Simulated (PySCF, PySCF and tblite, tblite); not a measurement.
**C₇H₆ClF: a path driven as a shift of bonds, and NMR exchange**

Aim: the barrier and rate of a shift of bonds in C₇H₆ClF (`F[C@@H]1C=CC=CC(Cl)=C1`), and what it does to NMR lines.

Programs: PySCF 2.14.0 with density-fitted response routines of our own, and tblite 0.8.0. All values are computed, except where a source is named. Atoms count from 0 throughout.

### 1 The molecule as given

15 atoms, charge 0, multiplicity 1; geometry from: force field or distance geometry start.

Bonds of the start (Å): C1–C2 1.45, C1–C8 1.47, C1–H9 1.13, C2–C3 1.33, C2–H10 1.11, C3–C4 1.45, C3–H11 1.09, C4–C5 1.30, C4–H12 1.08, C5–C6 1.45, C5–H13 1.08, C6–C8 1.31, C6–Cl7 1.76, C8–H14 1.09, F0–C1 1.40.

### 2 GFN2-xTB relaxation, start minimum

What the job is given:

```
{"job": {"xc": "GFN2-xTB", "basis": "xTB", "kind": "relax"}, "charge": 0, "multiplicity": 1}
F     -1.496800    -2.115700    -0.800000
C     -0.963200    -1.248700     0.154500
C     -1.524500     0.068800    -0.079200
C     -1.013100     1.293800    -0.178000
C      0.362300     1.716900    -0.035100
C      1.418900     0.958800     0.042000
C      1.495600    -0.490800     0.032800
Cl     3.095700    -1.222300    -0.045800
C      0.505700    -1.351700     0.087900
H     -1.246700    -1.576500     1.201400
H     -2.628500     0.036900    -0.224900
H     -1.740000     2.080700    -0.366400
H      0.494200     2.790800    -0.009700
H      2.382200     1.448800     0.131900
H      0.853700    -2.381700     0.066800
```

Command:

```sh
$ OMP_NUM_THREADS=1 python ens_run.py task.json out
```

The driver reads the study from task.json and runs its stages one after another.

Output:

```text
step      E/eV     max force
  0    -741.63175    2.824
  1    -741.74858    1.991
  2    -741.81575    0.622
  3    -741.85284    0.580
  4    -741.88415    0.598
  5    -741.89560    0.332
  6    -741.90112    0.270
  7    -741.90753    0.326
  8    -741.91193    0.267
  9    -741.91385    0.120
 10    -741.91466    0.081
 11    -741.91532    0.099
 12    -741.91599    0.102
 13    -741.91643    0.050
 14    -741.91666    0.042
 15    -741.91694    0.057
 16    -741.91731    0.074
 17    -741.91774    0.060
 18    -741.91817    0.058
 19    -741.91871    0.079
 20    -741.91951    0.103
 21    -741.92075    0.141
 22    -741.92261    0.148
 23    -741.92562    0.146
 24    -741.93249    0.258
 25    -741.93995    0.474
 26    -741.95796    0.388
 27    -741.97877    0.642
 28    -742.00385    0.423
 29    -742.01684    0.386
 30    -742.03563    0.324
 31    -742.04814    0.459
 32    -742.06425    0.555
 33    -742.08319    0.650
 34    -742.09883    0.312
 35    -742.11056    0.466
 36    -742.12106    0.187
 37    -742.12756    0.171
 38    -742.13182    0.147
 39    -742.13602    0.176
 40    -742.13941    0.129
 41    -742.14190    0.116
 42    -742.14311    0.090
 43    -742.14401    0.072
 44    -742.14498    0.065
 45    -742.14581    0.060
 46    -742.14640    0.060
 47    -742.14690    0.055
 48    -742.14738    0.048
 49    -742.14773    0.041
 50    -742.14790    0.033
 51    -742.14800    0.030
 52    -742.14807    0.023
 53    -742.14814    0.025
 54    -742.14819    0.022
 55    -742.14823    0.015
 56    -742.14827    0.015
 57    -742.14829    0.012
 58    -742.14830    0.009
 59    -742.14831    0.009
 60    -742.14832    0.009
 61    -742.14834    0.008
 62    -742.14835    0.006
 63    -742.14836    0.007
 64    -742.14836    0.005
 65    -742.14836    0.005
 66    -742.14837    0.004
 67    -742.14837    0.004
 68    -742.14837    0.004
 69    -742.14837    0.004
 70    -742.14838    0.004
 71    -742.14838    0.003
 72    -742.14838    0.003
```

Gain 0.517 eV; displacement 0.64 Å root mean square.

### 3 Relaxed scan, to the middle

What the job is given:

```
{"job": {"xc": "GFN2-xTB", "basis": "xTB", "coordinate": [["d", [9, 1], 1], ["d", [9, 5], -1]], "kind": "drive"}, "charge": 0, "multiplicity": 1}
F     -1.682851    -2.216734     0.412975
C     -0.885538    -1.098286     0.437150
C     -1.480470    -0.006502    -0.397135
C     -0.970836     1.227718    -0.393463
C      0.249053     1.615085     0.262971
C      1.344839     0.838863     0.387606
C      1.444025    -0.507434    -0.111009
Cl     3.013394    -0.954536    -0.708530
C      0.447164    -1.397258    -0.173798
H     -0.791692    -0.796571     1.491343
H     -2.346075    -0.271349    -0.984587
H     -1.484772     2.010808    -0.934091
H      0.319126     2.650527     0.568168
H      2.258295     1.271783     0.770563
H      0.561925    -2.358125    -0.650076
```

Output:

```text
point  coordinate     E/eV
  0     -1.663     -742.14052
  1     -1.518     -742.11758
  2     -1.374     -742.07482
  3     -1.232     -742.01104
  4     -1.091     -741.92109
  5     -0.951     -741.80412
  6     -0.811     -741.65718
  7     -0.667     -741.48150
  8     -0.517     -741.28532
  9     -0.354     -741.08978
 10     -0.174     -740.94770
 11      0.018     -740.93811
```

The highest point is number 11, 27.7 kcal/mol above the first.

### 4 Relaxed scan, from the middle, back

What the job is given:

```
{"job": {"xc": "GFN2-xTB", "basis": "xTB", "coordinate": [["d", [9, 1], 1], ["d", [9, 5], -1]], "kind": "drive"}, "charge": 0, "multiplicity": 1}
F     -1.556416    -2.103790     0.723276
C     -0.803236    -1.075468     0.240193
C     -1.517358    -0.035635    -0.390879
C     -0.927842     1.206595    -0.570680
C      0.244073     1.531067     0.084124
C      0.988942     0.534774     0.766224
C      1.437271    -0.597397    -0.100106
Cl     3.030139    -0.586128    -0.726743
C      0.487879    -1.485291    -0.368330
H     -0.090037    -0.274475     1.187602
H     -2.579462    -0.153772    -0.547112
H     -1.487657     1.982741    -1.069816
H      0.491341     2.574297     0.216290
H      1.713378     0.876342     1.498342
H      0.559215    -2.364293    -0.981053
```

Output:

```text
point  coordinate     E/eV
  0     -0.160     -740.94158
  1     -0.352     -741.08719
  2     -0.523     -741.29305
  3     -0.680     -741.49842
  4     -0.831     -741.67985
  5     -0.978     -741.82822
  6     -1.126     -741.94572
  7     -1.274     -742.03297
```

### 5 Relaxed scan, from the middle, on

job is that of step 4.

Output:

```text
point  coordinate     E/eV
  0      0.230     -741.10882
  1      0.400     -741.33928
  2      0.555     -741.57430
  3      0.702     -741.78656
  4      0.845     -741.96539
  5      0.987     -742.11127
  6      1.129     -742.22218
  7      1.273     -742.30344
```

### 6 Nudged elastic band, leg 1

What the job is given:

```
{"job": {"xc": "GFN2-xTB", "basis": "xTB", "kind": "neb"}, "charge": 0, "multiplicity": 1}
F     -1.674897    -2.225021     0.391291
C     -0.882391    -1.103472     0.424005
C     -1.480244    -0.008993    -0.404483
C     -0.976292     1.227494    -0.391504
C      0.240534     1.615919     0.269926
C      1.339486     0.843543     0.391139
C      1.445392    -0.498969    -0.116109
Cl     3.018080    -0.935258    -0.712728
C      0.452485    -1.392668    -0.186748
H     -0.791761    -0.808061     1.480203
H     -2.342836    -0.274151    -0.996113
H     -1.492267     2.011624    -0.928693
H      0.305824     2.649645     0.582028
H      2.250415     1.278079     0.778297
H      0.572222    -2.349852    -0.669112
```

Output:

```text
image   E - E0 / eV
  0       0.0000
  1       0.0659
  2       0.4136
  3       1.2253
  4       0.1998
  5      -0.1719
  6      -0.2474
```

The highest point is number 3, 28.3 kcal/mol above the first.

### 7 Saddle search, leg 1

What the job is given:

```
{"job": {"xc": "GFN2-xTB", "basis": "xTB", "kind": "saddle"}, "charge": 0, "multiplicity": 1}
F     -1.550417    -2.087457     0.762868
C     -0.794201    -1.064983     0.272706
C     -1.512513    -0.039263    -0.399000
C     -0.934297     1.201429    -0.565452
C      0.237413     1.530614     0.104460
C      1.013593     0.546887     0.746338
C      1.438766    -0.603839    -0.102497
Cl     3.039792    -0.621518    -0.709247
C      0.481294    -1.481737    -0.372827
H     -0.093768    -0.289762     1.195508
H     -2.561324    -0.183965    -0.610722
H     -1.495192     1.976435    -1.064715
H      0.443921     2.576292     0.283368
H      1.753666     0.890611     1.462671
H      0.533268    -2.349744    -1.003459
```

Output:

```text
step      E/eV     max force
  0    -740.92307   0.0724
  1    -740.92368   0.0020
lowest wavenumbers (cm-1): -1192.1 120.8 214.7 253.8 267.9 364.3
```

Point group C1; 1 imaginary mode, 1192i cm⁻¹, carried by H9, C5, C1. Steps downhill from it reached both ends.

### 8 DFT refinement, start: PBE0-D3(BJ)/def2-SVP

What the job is given:

```
{"job": {"xc": "PBE0", "basis": "def2-SVP", "kind": "refine"}, "charge": 0, "multiplicity": 1}
F     -1.682851    -2.216734     0.412975
C     -0.885538    -1.098286     0.437150
C     -1.480470    -0.006502    -0.397135
C     -0.970836     1.227718    -0.393463
C      0.249053     1.615085     0.262971
C      1.344839     0.838863     0.387606
C      1.444025    -0.507434    -0.111009
Cl     3.013394    -0.954536    -0.708530
C      0.447164    -1.397258    -0.173798
H     -0.791692    -0.796571     1.491343
H     -2.346075    -0.271349    -0.984587
H     -1.484772     2.010808    -0.934091
H      0.319126     2.650527     0.568168
H      2.258295     1.271783     0.770563
H      0.561925    -2.358125    -0.650076
```

Output:

```text
step      E/eV     max force
  0    -22568.41754   0.7132
  1    -22568.46441   0.1425
  2    -22568.46572   0.0285
  3    -22568.46588   0.0133
```

It took 72 s on 1 thread of Intel Xeon Platinum 8488C, shared host; peak memory 0.65 GiB.

The energy fell by 0.048 eV, and the atoms moved 0.04 Å (root mean square).

**DFT refinement, saddle of leg 1: PBE0-D3(BJ)/def2-SVP**

What the job is given:

```
{"job": {"xc": "PBE0", "basis": "def2-SVP", "kind": "refine"}, "charge": 0, "multiplicity": 1}
F     -1.551588    -2.090065     0.759036
C     -0.795316    -1.067839     0.268923
C     -1.512780    -0.038591    -0.397663
C     -0.932389     1.201133    -0.566670
C      0.239859     1.530008     0.101229
C      1.009583     0.544564     0.749122
C      1.438532    -0.602929    -0.101726
Cl     3.038210    -0.609450    -0.713615
C      0.483221    -1.483273    -0.371949
H     -0.099252    -0.293458     1.194183
H     -2.564489    -0.178257    -0.598976
H     -1.492550     1.978150    -1.063714
H      0.452893     2.575723     0.272739
H      1.746737     0.887436     1.468371
H      0.539328    -2.353151    -0.999289
```

Output:

```text
step      E/eV     max force
  0    -22567.01555   0.6914
  1    -22567.06555   0.1027
  2    -22567.06675   0.0187
  3    -22567.06676   0.0042
```

Run time: 71 s. Hardware: 1 thread of Intel Xeon Platinum 8488C, shared host; peak memory 0.64 GiB.

The energy fell by 0.051 eV, and the atoms moved 0.03 Å (root mean square).

**DFT refinement, end: PBE0-D3(BJ)/def2-SVP**

What the job is given:

```
{"job": {"xc": "PBE0", "basis": "def2-SVP", "kind": "refine"}, "charge": 0, "multiplicity": 1}
F     -1.697437    -2.399592    -0.196938
C     -0.971748    -1.253050    -0.205613
C     -1.647008    -0.084548    -0.211684
C     -1.022509     1.192647    -0.393302
C      0.207541     1.512663     0.024298
C      1.000394     0.597377     0.906914
C      1.353144    -0.571497     0.044295
Cl     3.007761    -0.750518    -0.399601
C      0.435777    -1.451272    -0.383976
H      0.379100     0.251510     1.738321
H     -2.726886    -0.127527    -0.219250
H     -1.609133     1.927417    -0.927683
H      0.655169     2.453837    -0.256300
H      1.891682     1.085261     1.294096
H      0.727904    -2.352848    -0.902178
```

Output:

```text
step      E/eV     max force
  0    -22568.65236   1.0037
  1    -22568.70047   0.1602
  2    -22568.70277   0.0266
  3    -22568.70283   0.0093
```

Run time: 71 s. Hardware: 1 thread of Intel Xeon Platinum 8488C, shared host; peak memory 0.64 GiB.

Gain 0.050 eV; displacement 0.04 Å root mean square.

### 9 Shieldings, start: BP86/pcSseg-1

What the job is given:

```
{"job": {"kind": "nmr", "xc": "BP86", "basis": "pcSseg-1", "pop": false}, "charge": 0, "multiplicity": 1}
F     -1.678323    -2.214492     0.414055
C     -0.881429    -1.098443     0.419400
C     -1.498382    -0.010638    -0.400981
C     -0.997791     1.241381    -0.381846
C      0.240552     1.614984     0.258592
C      1.347745     0.829062     0.387711
C      1.460921    -0.526714    -0.099248
Cl     3.048476    -0.981107    -0.655182
C      0.448173    -1.413818    -0.184317
H     -0.757014    -0.757855     1.466228
H     -2.380322    -0.274122    -0.992426
H     -1.541834     2.035093    -0.903101
H      0.345138     2.662965     0.556954
H      2.267029     1.284332     0.765912
H      0.572647    -2.382638    -0.673665
```

Output:

```text
coarse grid: 14032 points
cycle   1  E = -830.1809910357  dE =  1.124e+00  |g| = 5.902e-01  |ddm| = 3.868e+00
cycle   2  E = -830.0972332376  dE =  8.376e-02  |g| = 9.116e-01  |ddm| = 1.589e+00
cycle   3  E = -830.2486358555  dE = -1.514e-01  |g| = 1.566e-01  |ddm| = 1.064e+00
cycle   4  E = -830.2533579269  dE = -4.722e-03  |g| = 6.730e-02  |ddm| = 2.200e-01
cycle   5  E = -830.2544056999  dE = -1.048e-03  |g| = 2.647e-02  |ddm| = 8.821e-02
cycle   6  E = -830.2545679420  dE = -1.622e-04  |g| = 7.546e-03  |ddm| = 3.304e-02
cycle   7  E = -830.2545808944  dE = -1.295e-05  |g| = 3.425e-03  |ddm| = 1.129e-02
cycle   8  E = -830.2545834070  dE = -2.513e-06  |g| = 1.489e-03  |ddm| = 4.185e-03
final grid: 134040 points
cycle   9  E = -830.3343776736  dE = -5.970e-05  |g| = 7.179e-03  |ddm| = 4.593e-02
cycle  10  E = -830.3343268253  dE =  5.085e-05  |g| = 1.528e-02  |ddm| = 2.068e-02
cycle  11  E = -830.3343848708  dE = -5.805e-05  |g| = 3.824e-03  |ddm| = 1.700e-02
cycle  12  E = -830.3343889371  dE = -4.066e-06  |g| = 1.206e-03  |ddm| = 4.795e-03
cycle  13  E = -830.3343892296  dE = -2.925e-07  |g| = 3.306e-04  |ddm| = 1.594e-03
cycle  14  E = -830.3343892520  dE = -2.242e-08  |g| = 1.047e-04  |ddm| = 3.836e-04
cycle  15  E = -830.3343892545  dE = -2.543e-09  |g| = 3.171e-05  |ddm| = 1.261e-04
cycle  16  E = -830.3343892548  dE = -2.217e-10  |g| = 1.120e-05  |ddm| = 3.986e-05
converged SCF energy = -830.3343892548

GIAO shielding tensors (ppm)
atom      isotropic    diamagn.    paramagn.     s11        s22        s33       span
  0 F      381.471     470.339     -88.867    349.546    388.659    406.209     56.663
  1 C       85.740     246.226    -160.486     63.830     69.537    123.854     60.025
  2 C       48.572     255.831    -207.259    -21.149     26.916    139.949    161.098
  3 C       54.506     254.776    -200.270    -46.091     52.063    157.546    203.637
  4 C       43.063     254.573    -211.510    -65.198     37.044    157.344    222.543
  5 C       42.816     251.715    -208.899    -52.574     44.461    136.559    189.133
  6 C       43.510     255.140    -211.630    -47.693     66.244    111.978    159.670
  7 Cl     669.815    1145.582    -475.767    419.657    606.750    983.037    563.380
  8 C       55.927     252.994    -197.067     -8.882     38.062    138.600    147.482
  9 H       26.920      29.731      -2.812     22.958     26.191     31.610      8.652
 10 H       25.645      30.629      -4.984     22.081     26.608     28.246      6.166
 11 H       25.055      29.210      -4.155     22.435     25.344     27.385      4.951
 12 H       24.536      29.006      -4.470     21.833     24.739     27.034      5.201
 13 H       24.596      29.294      -4.698     21.205     24.032     28.551      7.346
 14 H       25.775      30.629      -4.854     21.094     27.057     29.174      8.080
```

Run time: 38 s. Hardware: 1 thread of Intel Xeon Platinum 8488C, shared host; peak memory 0.7 GiB.

In short: HOMO -6.13 eV, LUMO -2.68 eV; dipole 2.01 D.

### 10 Shieldings, saddle of leg 1: BP86/pcSseg-1

What the job is given:

```
{"job": {"kind": "nmr", "xc": "BP86", "basis": "pcSseg-1", "pop": false}, "charge": 0, "multiplicity": 1}
F     -1.555174    -2.093638     0.729542
C     -0.798180    -1.083225     0.249351
C     -1.523087    -0.038912    -0.385870
C     -0.948884     1.215842    -0.561677
C      0.238125     1.543339     0.096867
C      1.018843     0.551192     0.742442
C      1.449047    -0.617942    -0.078559
Cl     3.058428    -0.656922    -0.687119
C      0.489911    -1.507115    -0.354832
H     -0.099437    -0.267850     1.158176
H     -2.589080    -0.190977    -0.583738
H     -1.537070     2.006725    -1.032407
H      0.467237     2.601982     0.256230
H      1.760618     0.906773     1.469601
H      0.568703    -2.369272    -1.018007
```

Output:

```text
coarse grid: 14032 points
cycle   1  E = -830.1271624370  dE =  1.245e+00  |g| = 6.076e-01  |ddm| = 3.825e+00
cycle   2  E = -830.0001081011  dE =  1.271e-01  |g| = 9.917e-01  |ddm| = 1.372e+00
cycle   3  E = -830.1966695625  dE = -1.966e-01  |g| = 1.944e-01  |ddm| = 9.665e-01
cycle   4  E = -830.2058864195  dE = -9.217e-03  |g| = 7.394e-02  |ddm| = 2.762e-01
cycle   5  E = -830.2071459667  dE = -1.260e-03  |g| = 2.893e-02  |ddm| = 1.015e-01
cycle   6  E = -830.2073132292  dE = -1.673e-04  |g| = 1.052e-02  |ddm| = 3.412e-02
cycle   7  E = -830.2073381850  dE = -2.496e-05  |g| = 4.812e-03  |ddm| = 1.564e-02
cycle   8  E = -830.2073437300  dE = -5.545e-06  |g| = 2.196e-03  |ddm| = 6.613e-03
final grid: 134040 points
cycle   9  E = -830.2870188849  dE = -4.842e-05  |g| = 1.009e-02  |ddm| = 4.692e-02
cycle  10  E = -830.2868477711  dE =  1.711e-04  |g| = 2.655e-02  |ddm| = 3.756e-02
cycle  11  E = -830.2870404954  dE = -1.927e-04  |g| = 3.872e-03  |ddm| = 2.988e-02
cycle  12  E = -830.2870440240  dE = -3.529e-06  |g| = 1.717e-03  |ddm| = 5.173e-03
cycle  13  E = -830.2870446287  dE = -6.047e-07  |g| = 5.471e-04  |ddm| = 2.101e-03
cycle  14  E = -830.2870447098  dE = -8.106e-08  |g| = 1.614e-04  |ddm| = 6.870e-04
cycle  15  E = -830.2870447156  dE = -5.881e-09  |g| = 3.159e-05  |ddm| = 1.807e-04
cycle  16  E = -830.2870447158  dE = -1.992e-10  |g| = 1.223e-05  |ddm| = 4.668e-05
converged SCF energy = -830.2870447158

GIAO shielding tensors (ppm)
atom      isotropic    diamagn.    paramagn.     s11        s22        s33       span
  0 F      264.697     471.884    -207.188    202.312    239.508    352.271    149.959
  1 C       40.141     247.635    -207.494     13.882     38.135     68.406     54.524
  2 C       40.009     254.746    -214.737    -40.322     14.190    146.161    186.483
  3 C       46.087     252.663    -206.576    -62.130     39.668    160.723    222.852
  4 C       36.806     253.771    -216.965    -51.578     -0.536    162.532    214.110
  5 C       70.445     252.319    -181.874     17.647     53.161    140.527    122.880
  6 C       46.294     256.114    -209.820    -23.829     44.640    118.071    141.900
  7 Cl     708.980    1145.793    -436.813    475.629    681.116    970.194    494.564
  8 C       55.614     253.081    -197.467    -20.325     74.628    112.539    132.864
  9 H       25.029      23.445       1.584     13.929     25.624     35.536     21.607
 10 H       24.005      29.665      -5.661     21.427     23.600     26.987      5.560
 11 H       24.126      29.051      -4.925     21.132     24.856     26.392      5.260
 12 H       24.185      29.671      -5.486     20.708     24.528     27.321      6.613
 13 H       25.055      29.987      -4.932     22.313     25.269     27.582      5.269
 14 H       26.124      30.538      -4.415     23.244     25.938     29.189      5.945
```

Run time: 47 s. Hardware: 1 thread of Intel Xeon Platinum 8488C, shared host; peak memory 0.76 GiB.

Key values: HOMO -5.99 eV, LUMO -2.50 eV; dipole 1.90 D.

Orbitals, density, ELF and potential are computed afterwards from the orbital file.

Frontier orbitals at BP86/pcSseg-1, with the share of their density that lies nearest to each atom:

```
orbital  energy (eV)                                                                lies on
   HOMO        -5.99            C6, C8 about 17 % each; Cl7 19 %; C1, C2, C4 about 8 % each
   LUMO        -2.50  C2, C4 about 19 % each; C1, C5 about 12 % each; C6, C8 about 6 % each
```

ELF in a plane through or near 7 of the atoms.

Ten even steps from '0' (0.00) to '9' (1.00):
```
0000000000000000000000000000
0000000000000000000000000000
0000000000000010000000000000
0000000000002897200000000000
0000000000006999610000000000
0000000000005999300110000000
0000021000235535325872000000
0002466301358538747872000000
0014688512566658235520000000
0026888655684003887300000000
0026788672334004351898200000
0014675237885657737999800000
0002332015634877867999700000
0000000004776543100376100000
0000000004886100000000000000
0000000001452000000000000000
0000000000000000000000000000
0000000000000000000000000000
0000000000000000000000000000
0000000000000000000000000000
```
The map spans 11.2 Å across and 10.5 Å up, centred on the molecule. Atoms in the plane (x, y in Å): C2 (1.5, -0.5), C3 (1.3, 0.9), C4 (0.2, 1.6), C6 (-1.5, -0.2), C8 (-0.8, -1.4), H10 (2.5, -0.9), H12 (0.2, 2.6).

log10 of the density (e/Å³) in the same plane.

Ten even steps from '0' (-4.0) to '9' (1.5):
```
0000000000000000000000000000
0000000000000000000000000000
0000000000012222210000000000
0000000000123444321000000000
0000000012334565442211000000
0000112223445676544432100000
0012333344556777666543210000
0123455555667787777654210000
0234566656666777897653210000
1235567777776556777654210000
0235567778976556797765321000
0234455567777777777775421000
0123444456789777766665421000
0012233345677666555443210000
0000012235566555543322100000
0000000123444444433100000000
0000000012222222221000000000
0000000000111100000000000000
0000000000000000000000000000
0000000000000000000000000000
```
The map spans 11.2 Å across and 10.5 Å up, centred on the molecule. Atoms in the plane (x, y in Å): C2 (1.5, -0.5), C3 (1.3, 0.9), C4 (0.2, 1.6), C6 (-1.5, -0.2), C8 (-0.8, -1.4), H10 (2.5, -0.9), H12 (0.2, 2.6).

On the surface of density 0.002 e/bohr³ the electrostatic potential runs from -0.71 V near F0 to 1.04 V near H10.

[end of part 1 of 2]
